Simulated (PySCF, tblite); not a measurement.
# C₂H₆N₂Si₂: diradical character, part 3 of 4

tblite 0.8.0 and PySCF 2.14.0. Atoms count from 0. The steps go on from the part before.

## 13. Diradical character: CASSCF and SC-NEVPT2/def2-SVP (4,4), geometry of multiplicity 1

Job settings and geometry (Å):

```
{"job": {"kind": "cas", "basis": "def2-SVP", "active": "natural", "max": 4, "thr": 0.006, "orbitals": "average"}, "charge": 0, "high_spin_multiplicity": 3}
Si    -2.410263    -1.115185    -0.363033
N     -2.097977     0.536516     0.209569
C     -0.774068     0.880438     0.312684
C      0.074007    -0.130593    -0.050791
Si     1.930694    -0.011116    -0.032156
N     -0.651945    -1.252915    -0.434507
H     -2.798081     1.225270     0.458044
H     -0.469813     1.870552     0.654074
H      2.506057    -0.250265    -1.393608
H      2.533597    -1.030939     0.883489
H      2.306136     1.357086     0.432340
H     -0.145949    -2.080320    -0.728161
```

Method: CASSCF and SC-NEVPT2/def2-SVP spin states, gas phase.

What it wrote:

```text
start orbitals: natural orbitals of the high-spin HF determinant (converged)
active space: 4 electrons in 4 orbitals, 28 closed; orbitals optimised for multiplicities 3 1
macro   0  E = -765.6346022091  dE =  0.000e+00  |g| = 1.814e-01
macro   1  E = -765.6389898298  dE = -4.388e-03  |g| = 6.208e-02
macro   2  E = -765.6399763100  dE = -9.865e-04  |g| = 2.512e-02
macro   3  E = -765.6405476238  dE = -5.713e-04  |g| = 2.256e-02
macro   4  E = -765.6412597056  dE = -7.121e-04  |g| = 5.987e-02
macro   5  E = -765.6420447946  dE = -7.851e-04  |g| = 4.328e-02
macro   6  E = -765.6432000805  dE = -1.155e-03  |g| = 5.327e-02
macro   7  E = -765.6445282643  dE = -1.328e-03  |g| = 2.747e-02
macro   8  E = -765.6452654367  dE = -7.372e-04  |g| = 2.035e-02
macro   9  E = -765.6456297298  dE = -3.643e-04  |g| = 1.812e-02
macro  10  E = -765.6462313280  dE = -6.016e-04  |g| = 2.106e-02
macro  11  E = -765.6464012198  dE = -1.699e-04  |g| = 1.054e-02
macro  12  E = -765.6464368926  dE = -3.567e-05  |g| = 4.858e-03
macro  13  E = -765.6464417906  dE = -4.898e-06  |g| = 2.379e-03
macro  14  E = -765.6464433738  dE = -1.583e-06  |g| = 1.078e-03
macro  15  E = -765.6464439461  dE = -5.723e-07  |g| = 5.425e-04
macro  16  E = -765.6464440618  dE = -1.157e-07  |g| = 2.877e-04
macro  17  E = -765.6464440814  dE = -1.960e-08  |g| = 9.738e-05
CASSCF converged, mean energy = -765.6464440814
2S+1 = 3  root 0  E(CAS) = -765.58261094  E(NEVPT2) = -766.32617616  occupations 1.926 1.024 0.982 0.068
2S+1 = 3  root 1  E(CAS) = -765.48468842  E(NEVPT2) = -766.28124702  occupations 1.698 1.260 0.738 0.304
2S+1 = 1  root 0  E(CAS) = -765.71027723  E(NEVPT2) = -766.47122097  occupations 1.965 1.938 0.052 0.045
2S+1 = 1  root 1  E(CAS) = -765.50253060  E(NEVPT2) = -766.29289232  occupations 1.955 1.426 0.557 0.062
2S+1 = 1  root 2  E(CAS) = -765.43198968  E(NEVPT2) = -766.20889699  occupations 1.677 1.122 0.803 0.398
D(spin-spin) = 0.0507 cm-1, E/D = 0.216
D(spin-orbit) = 0.0000 cm-1, D(total) = 0.0507 cm-1, E/D = 0.216
```

Wall time 4.9 s (1 thread of Arm Neoverse V2, shared host); peak memory 0.64 GiB.

Key values:

| quantity | value |
| --- | --- |
| low less high spin (NEVPT2) | -91.0 kcal/mol |
| diradical index y0 | 0.05 |
| zero-field D | 0.051 cm⁻¹ |

## 14. Diradical character: HF/def2-SVP, geometry of multiplicity 1

Settings changed since step 13:

```diff
@@ -1,2 +1,2 @@
-{"job": {"kind": "cas", "basis": "def2-SVP", "active": "natural", "max": 4, "thr": 0.006, "orbitals": "average"}, "charge": 0, "high_spin_multiplicity": 3}
+{"job": {"kind": "bs", "xc": "HF", "basis": "def2-SVP", "rks": true, "grid": 1}, "charge": 0, "high_spin_multiplicity": 3}
 Si    -2.410263    -1.115185    -0.363033
```

With the program's defaults for keys left out, this is: HF/def2-SVP high-spin, broken-symmetry and restricted single points, gas phase.

What it wrote:

```text
high-spin state, multiplicity 3
final grid: 100488 points
cycle   1  E = -765.4664791235  dE =  1.178e+00  |g| = 3.648e-01  |ddm| = 2.658e+00
cycle   2  E = -765.5562129549  dE = -8.973e-02  |g| = 1.729e-01  |ddm| = 6.253e-01
cycle   3  E = -765.5733191687  dE = -1.711e-02  |g| = 6.384e-02  |ddm| = 2.585e-01
cycle   4  E = -765.5769743498  dE = -3.655e-03  |g| = 2.196e-02  |ddm| = 1.276e-01
cycle   5  E = -765.5775836780  dE = -6.093e-04  |g| = 1.223e-02  |ddm| = 4.728e-02
cycle   6  E = -765.5780410699  dE = -4.574e-04  |g| = 8.218e-03  |ddm| = 4.894e-02
cycle   7  E = -765.5783082154  dE = -2.671e-04  |g| = 4.932e-03  |ddm| = 4.055e-02
cycle   8  E = -765.5784264745  dE = -1.183e-04  |g| = 2.590e-03  |ddm| = 2.804e-02
cycle   9  E = -765.5784550245  dE = -2.855e-05  |g| = 1.455e-03  |ddm| = 1.272e-02
cycle  10  E = -765.5784624629  dE = -7.438e-06  |g| = 6.817e-04  |ddm| = 7.203e-03
cycle  11  E = -765.5784645080  dE = -2.045e-06  |g| = 3.950e-04  |ddm| = 4.248e-03
cycle  12  E = -765.5784651524  dE = -6.444e-07  |g| = 2.880e-04  |ddm| = 1.980e-03
cycle  13  E = -765.5784655090  dE = -3.566e-07  |g| = 2.454e-04  |ddm| = 1.161e-03
cycle  14  E = -765.5784659107  dE = -4.017e-07  |g| = 1.921e-04  |ddm| = 1.685e-03
cycle  15  E = -765.5784662170  dE = -3.063e-07  |g| = 1.653e-04  |ddm| = 1.367e-03
cycle  16  E = -765.5784663803  dE = -1.634e-07  |g| = 1.499e-04  |ddm| = 7.321e-04
cycle  17  E = -765.5784667154  dE = -3.351e-07  |g| = 1.201e-04  |ddm| = 1.716e-03
cycle  18  E = -765.5784670681  dE = -3.527e-07  |g| = 7.380e-05  |ddm| = 2.647e-03
cycle  19  E = -765.5784672043  dE = -1.362e-07  |g| = 2.757e-05  |ddm| = 2.596e-03
cycle  20  E = -765.5784672061  dE = -1.786e-09  |g| = 1.606e-05  |ddm| = 1.333e-04
converged SCF energy = -765.5784672061

broken-symmetry state, M_S = 0, start: spins of the second site flipped
final grid: 48256 points
cycle   1  E = -765.6221821023  dE = -6.207e-02  |g| = 7.825e-02  |ddm| = 4.716e-01
cycle   2  E = -765.6486124997  dE = -2.643e-02  |g| = 5.999e-02  |ddm| = 2.903e-01
cycle   3  E = -765.6644093990  dE = -1.580e-02  |g| = 4.611e-02  |ddm| = 2.277e-01
cycle   4  E = -765.6774653162  dE = -1.306e-02  |g| = 3.306e-02  |ddm| = 2.723e-01
cycle   5  E = -765.6824289049  dE = -4.964e-03  |g| = 2.245e-02  |ddm| = 1.569e-01
cycle   6  E = -765.6847608628  dE = -2.332e-03  |g| = 1.720e-02  |ddm| = 1.004e-01
cycle   7  E = -765.6868341468  dE = -2.073e-03  |g| = 1.074e-02  |ddm| = 1.177e-01
cycle   8  E = -765.6876903131  dE = -8.562e-04  |g| = 6.785e-03  |ddm| = 9.819e-02
cycle   9  E = -765.6878476722  dE = -1.574e-04  |g| = 3.464e-03  |ddm| = 2.950e-02
cycle  10  E = -765.6879126768  dE = -6.500e-05  |g| = 1.572e-03  |ddm| = 3.024e-02
cycle  11  E = -765.6879183596  dE = -5.683e-06  |g| = 8.693e-04  |ddm| = 5.937e-03
cycle  12  E = -765.6879205863  dE = -2.227e-06  |g| = 6.543e-04  |ddm| = 2.621e-03
cycle  13  E = -765.6879223445  dE = -1.758e-06  |g| = 5.961e-04  |ddm| = 2.263e-03
cycle  14  E = -765.6879246671  dE = -2.323e-06  |g| = 5.334e-04  |ddm| = 3.119e-03
cycle  15  E = -765.6879292563  dE = -4.589e-06  |g| = 4.158e-04  |ddm| = 7.517e-03
cycle  16  E = -765.6879334657  dE = -4.209e-06  |g| = 2.471e-04  |ddm| = 1.082e-02
cycle  17  E = -765.6879347953  dE = -1.330e-06  |g| = 9.805e-05  |ddm| = 7.991e-03
cycle  18  E = -765.6879348824  dE = -8.714e-08  |g| = 5.132e-05  |ddm| = 1.788e-03
cycle  19  E = -765.6879348954  dE = -1.296e-08  |g| = 2.821e-05  |ddm| = 6.325e-04
cycle  20  E = -765.6879348990  dE = -3.617e-09  |g| = 1.729e-05  |ddm| = 2.122e-04
converged SCF energy = -765.6879348990

<S^2> high spin = 2.0721, broken symmetry = 0.0000
E(HS) - E(BS) = 24025.38 cm-1
J_noodleman = -24025.38 cm-1
J_unprojected = -12012.69 cm-1
J_yamaguchi = -11594.75 cm-1

restricted closed-shell singlet
final grid: 48256 points
cycle   1  E = -765.6777203764  dE = -2.529e-02  |g| = 1.893e-01  |ddm| = 7.027e-01
cycle   2  E = -765.6841996762  dE = -6.479e-03  |g| = 1.176e-01  |ddm| = 3.094e-01
cycle   3  E = -765.6878314031  dE = -3.632e-03  |g| = 1.123e-02  |ddm| = 1.181e-01
cycle   4  E = -765.6879021892  dE = -7.079e-05  |g| = 5.686e-03  |ddm| = 2.381e-02
cycle   5  E = -765.6879295744  dE = -2.739e-05  |g| = 2.053e-03  |ddm| = 1.703e-02
cycle   6  E = -765.6879337801  dE = -4.206e-06  |g| = 8.928e-04  |ddm| = 5.950e-03
cycle   7  E = -765.6879348361  dE = -1.056e-06  |g| = 3.001e-04  |ddm| = 3.606e-03
cycle   8  E = -765.6879348970  dE = -6.083e-08  |g| = 9.079e-05  |ddm| = 8.266e-04
cycle   9  E = -765.6879349009  dE = -3.970e-09  |g| = 1.707e-05  |ddm| = 1.849e-04
converged SCF energy = -765.6879349009
```

Wall time 5.3 s (1 thread of Arm Neoverse V2, shared host); peak memory 0.64 GiB.

The broken-symmetry state collapsed to a closed shell, so its J has no meaning.

From this job:

| quantity | value |
| --- | --- |
| closed shell less high spin | -68.7 kcal/mol |

## 15. Diradical character: TPSS/def2-SVP, geometry of multiplicity 1

Settings changed since step 14:

```diff
@@ -1,2 +1,2 @@
-{"job": {"kind": "bs", "xc": "HF", "basis": "def2-SVP", "rks": true, "grid": 1}, "charge": 0, "high_spin_multiplicity": 3}
+{"job": {"kind": "bs", "xc": "TPSS", "basis": "def2-SVP", "rks": true, "grid": 2}, "charge": 0, "high_spin_multiplicity": 3}
 Si    -2.410263    -1.115185    -0.363033
```

With the program's defaults for keys left out, this is: TPSS/def2-SVP high-spin, broken-symmetry and restricted single points, gas phase.

What it wrote:

```text
high-spin state, multiplicity 3
final grid: 100488 points
cycle   1  E = -767.6418445670  dE =  2.942e-01  |g| = 5.602e-01  |ddm| = 1.978e+00
cycle   2  E = -764.1871326247  dE =  3.455e+00  |g| = 2.155e+00  |ddm| = 3.293e+00
cycle   3  E = -767.8062325207  dE = -3.619e+00  |g| = 4.759e-01  |ddm| = 2.535e+00
cycle   4  E = -767.9335413826  dE = -1.273e-01  |g| = 2.280e-01  |ddm| = 4.441e-01
cycle   5  E = -767.9604265884  dE = -2.689e-02  |g| = 1.541e-01  |ddm| = 4.500e-01
cycle   6  E = -767.8819960751  dE =  7.843e-02  |g| = 2.795e-01  |ddm| = 1.232e+00
cycle   7  E = -767.9741416246  dE = -9.215e-02  |g| = 4.856e-02  |ddm| = 1.234e+00
cycle   8  E = -767.9752413816  dE = -1.100e-03  |g| = 3.311e-02  |ddm| = 1.384e-01
cycle   9  E = -767.9758194526  dE = -5.781e-04  |g| = 1.297e-02  |ddm| = 5.120e-02
cycle  10  E = -767.9760140528  dE = -1.946e-04  |g| = 7.972e-03  |ddm| = 1.058e-01
cycle  11  E = -767.9760551541  dE = -4.110e-05  |g| = 3.092e-03  |ddm| = 1.576e-02
cycle  12  E = -767.9760658177  dE = -1.066e-05  |g| = 2.207e-03  |ddm| = 2.228e-02
cycle  13  E = -767.9760703886  dE = -4.571e-06  |g| = 1.040e-03  |ddm| = 1.145e-02
cycle  14  E = -767.9760715310  dE = -1.142e-06  |g| = 2.819e-04  |ddm| = 3.886e-03
cycle  15  E = -767.9760716184  dE = -8.744e-08  |g| = 1.316e-04  |ddm| = 1.568e-03
cycle  16  E = -767.9760716281  dE = -9.634e-09  |g| = 8.527e-05  |ddm| = 8.228e-04
converged SCF energy = -767.9760716281

broken-symmetry state, M_S = 0, start: spins of the second site flipped
final grid: 100488 points
cycle   1  E = -768.0755953846  dE = -1.058e-01  |g| = 1.667e-01  |ddm| = 1.179e+00
cycle   2  E = -767.9651993125  dE =  1.104e-01  |g| = 4.352e-01  |ddm| = 8.568e-01
cycle   3  E = -768.0992265348  dE = -1.340e-01  |g| = 2.866e-02  |ddm| = 5.717e-01
cycle   4  E = -768.0993296933  dE = -1.032e-04  |g| = 3.194e-02  |ddm| = 5.979e-02
cycle   5  E = -768.0998980653  dE = -5.684e-04  |g| = 1.073e-02  |ddm| = 4.307e-02
cycle   6  E = -768.0999670794  dE = -6.901e-05  |g| = 6.852e-03  |ddm| = 1.844e-02
cycle   7  E = -768.1000063963  dE = -3.932e-05  |g| = 1.692e-03  |ddm| = 1.446e-02
cycle   8  E = -768.1000086210  dE = -2.225e-06  |g| = 1.229e-03  |ddm| = 4.659e-03
cycle   9  E = -768.1000093607  dE = -7.397e-07  |g| = 2.550e-04  |ddm| = 1.395e-03
cycle  10  E = -768.1000094069  dE = -4.626e-08  |g| = 9.709e-05  |ddm| = 5.075e-04
cycle  11  E = -768.1000094167  dE = -9.800e-09  |g| = 3.732e-05  |ddm| = 2.225e-04
converged SCF energy = -768.1000094167

<S^2> high spin = 2.0098, broken symmetry = 0.0000
E(HS) - E(BS) = 27201.20 cm-1
J_noodleman = -27201.20 cm-1
J_unprojected = -13600.60 cm-1
J_yamaguchi = -13534.51 cm-1

restricted closed-shell singlet
final grid: 100488 points
cycle   1  E = -767.9574526027  dE =  1.207e-01  |g| = 6.354e-01  |ddm| = 1.205e+00
cycle   2  E = -765.9616691541  dE =  1.996e+00  |g| = 1.984e+00  |ddm| = 3.619e+00
cycle   3  E = -768.0917619042  dE = -2.130e+00  |g| = 1.635e-01  |ddm| = 3.386e+00
cycle   4  E = -768.0804874991  dE =  1.127e-02  |g| = 2.696e-01  |ddm| = 4.506e-01
cycle   5  E = -768.0991687672  dE = -1.868e-02  |g| = 5.656e-02  |ddm| = 2.989e-01
cycle   6  E = -768.0998917319  dE = -7.230e-04  |g| = 2.183e-02  |ddm| = 7.282e-02
cycle   7  E = -768.0999980723  dE = -1.063e-04  |g| = 5.394e-03  |ddm| = 2.311e-02
cycle   8  E = -768.1000090916  dE = -1.102e-05  |g| = 1.068e-03  |ddm| = 9.577e-03
cycle   9  E = -768.1000094083  dE = -3.167e-07  |g| = 1.737e-04  |ddm| = 1.463e-03
cycle  10  E = -768.1000094153  dE = -6.996e-09  |g| = 8.895e-05  |ddm| = 3.337e-04
converged SCF energy = -768.1000094153
```

Run time: 58 s. Hardware: 1 thread of Arm Neoverse V2, shared host; peak memory 0.64 GiB.

The broken-symmetry state collapsed to a closed shell, so its J has no meaning.

From this job:

| quantity | value |
| --- | --- |
| closed shell less high spin | -77.8 kcal/mol |

## 16. Diradical character: M06-2X/def2-SVP, geometry of multiplicity 1

Settings changed since step 15:

```diff
@@ -1,2 +1,2 @@
-{"job": {"kind": "bs", "xc": "TPSS", "basis": "def2-SVP", "rks": true, "grid": 2}, "charge": 0, "high_spin_multiplicity": 3}
+{"job": {"kind": "bs", "xc": "M06-2X", "basis": "def2-SVP", "rks": true, "grid": 2}, "charge": 0, "high_spin_multiplicity": 3}
 Si    -2.410263    -1.115185    -0.363033
```

With the program's defaults for keys left out, this is: M06-2X/def2-SVP high-spin, broken-symmetry and restricted single points, gas phase.

What it wrote:

```text
high-spin state, multiplicity 3
final grid: 100488 points
cycle   1  E = -767.7633181857  dE = -2.255e-02  |g| = 5.371e-02  |ddm| = 4.593e-01
cycle   2  E = -767.7643324411  dE = -1.014e-03  |g| = 4.782e-02  |ddm| = 1.289e-01
cycle   3  E = -767.7655887177  dE = -1.256e-03  |g| = 1.327e-02  |ddm| = 5.920e-02
cycle   4  E = -767.7657176677  dE = -1.289e-04  |g| = 6.704e-03  |ddm| = 2.696e-02
cycle   5  E = -767.7657763429  dE = -5.868e-05  |g| = 2.262e-03  |ddm| = 2.345e-02
cycle   6  E = -767.7657996243  dE = -2.328e-05  |g| = 1.339e-03  |ddm| = 1.638e-02
cycle   7  E = -767.7658182836  dE = -1.866e-05  |g| = 1.176e-03  |ddm| = 1.843e-02
cycle   8  E = -767.7658290742  dE = -1.079e-05  |g| = 8.194e-04  |ddm| = 1.399e-02
cycle   9  E = -767.7658399541  dE = -1.088e-05  |g| = 4.473e-04  |ddm| = 2.295e-02
cycle  10  E = -767.7658426325  dE = -2.678e-06  |g| = 2.671e-04  |ddm| = 1.426e-02
cycle  11  E = -767.7658428246  dE = -1.920e-07  |g| = 1.286e-04  |ddm| = 2.587e-03
cycle  12  E = -767.7658428772  dE = -5.261e-08  |g| = 6.097e-05  |ddm| = 1.692e-03
cycle  13  E = -767.7658428867  dE = -9.536e-09  |g| = 2.602e-05  |ddm| = 3.094e-04
converged SCF energy = -767.7658428867

broken-symmetry state, M_S = 0, start: spins of the second site flipped
final grid: 100488 points
cycle   1  E = -767.8640650685  dE = -1.040e-01  |g| = 1.059e-01  |ddm| = 8.461e-01
cycle   2  E = -767.8860667838  dE = -2.200e-02  |g| = 8.561e-02  |ddm| = 3.848e-01
cycle   3  E = -767.8940733670  dE = -8.007e-03  |g| = 4.025e-02  |ddm| = 1.395e-01
cycle   4  E = -767.9001345192  dE = -6.061e-03  |g| = 1.899e-02  |ddm| = 2.099e-01
cycle   5  E = -767.9008643753  dE = -7.299e-04  |g| = 1.294e-02  |ddm| = 5.398e-02
cycle   6  E = -767.9011737488  dE = -3.094e-04  |g| = 5.870e-03  |ddm| = 3.842e-02
cycle   7  E = -767.9012567807  dE = -8.303e-05  |g| = 2.761e-03  |ddm| = 2.505e-02
cycle   8  E = -767.9012650601  dE = -8.279e-06  |g| = 9.179e-04  |ddm| = 6.319e-03
cycle   9  E = -767.9012657724  dE = -7.123e-07  |g| = 3.431e-04  |ddm| = 1.761e-03
cycle  10  E = -767.9012658712  dE = -9.878e-08  |g| = 1.339e-04  |ddm| = 6.514e-04
cycle  11  E = -767.9012658836  dE = -1.243e-08  |g| = 7.936e-05  |ddm| = 2.199e-04
cycle  12  E = -767.9012658892  dE = -5.630e-09  |g| = 2.223e-05  |ddm| = 1.413e-04
converged SCF energy = -767.9012658892

<S^2> high spin = 2.0131, broken symmetry = 0.0000
E(HS) - E(BS) = 29721.91 cm-1
J_noodleman = -29721.91 cm-1
J_unprojected = -14860.96 cm-1
J_yamaguchi = -14764.44 cm-1

restricted closed-shell singlet
final grid: 100488 points
cycle   1  E = -767.8606282119  dE =  8.708e-03  |g| = 3.691e-01  |ddm| = 9.404e-01
cycle   2  E = -767.8482287658  dE =  1.240e-02  |g| = 4.324e-01  |ddm| = 9.130e-01
cycle   3  E = -767.9010234761  dE = -5.279e-02  |g| = 2.802e-02  |ddm| = 4.683e-01
cycle   4  E = -767.9012058049  dE = -1.823e-04  |g| = 1.479e-02  |ddm| = 5.018e-02
cycle   5  E = -767.9012596481  dE = -5.384e-05  |g| = 4.443e-03  |ddm| = 1.764e-02
cycle   6  E = -767.9012654431  dE = -5.795e-06  |g| = 1.019e-03  |ddm| = 6.079e-03
cycle   7  E = -767.9012658004  dE = -3.573e-07  |g| = 5.082e-04  |ddm| = 1.579e-03
cycle   8  E = -767.9012658814  dE = -8.098e-08  |g| = 1.028e-04  |ddm| = 6.412e-04
cycle   9  E = -767.9012658900  dE = -8.590e-09  |g| = 5.023e-05  |ddm| = 3.409e-04
converged SCF energy = -767.9012658900
```

It took 46 s on 1 thread of Arm Neoverse V2, shared host; peak memory 0.64 GiB.

The broken-symmetry state collapsed to a closed shell, so its J has no meaning.

Key values:

| quantity | value |
| --- | --- |
| closed shell less high spin | -85.0 kcal/mol |

(Part 3 of 4 ends here.)
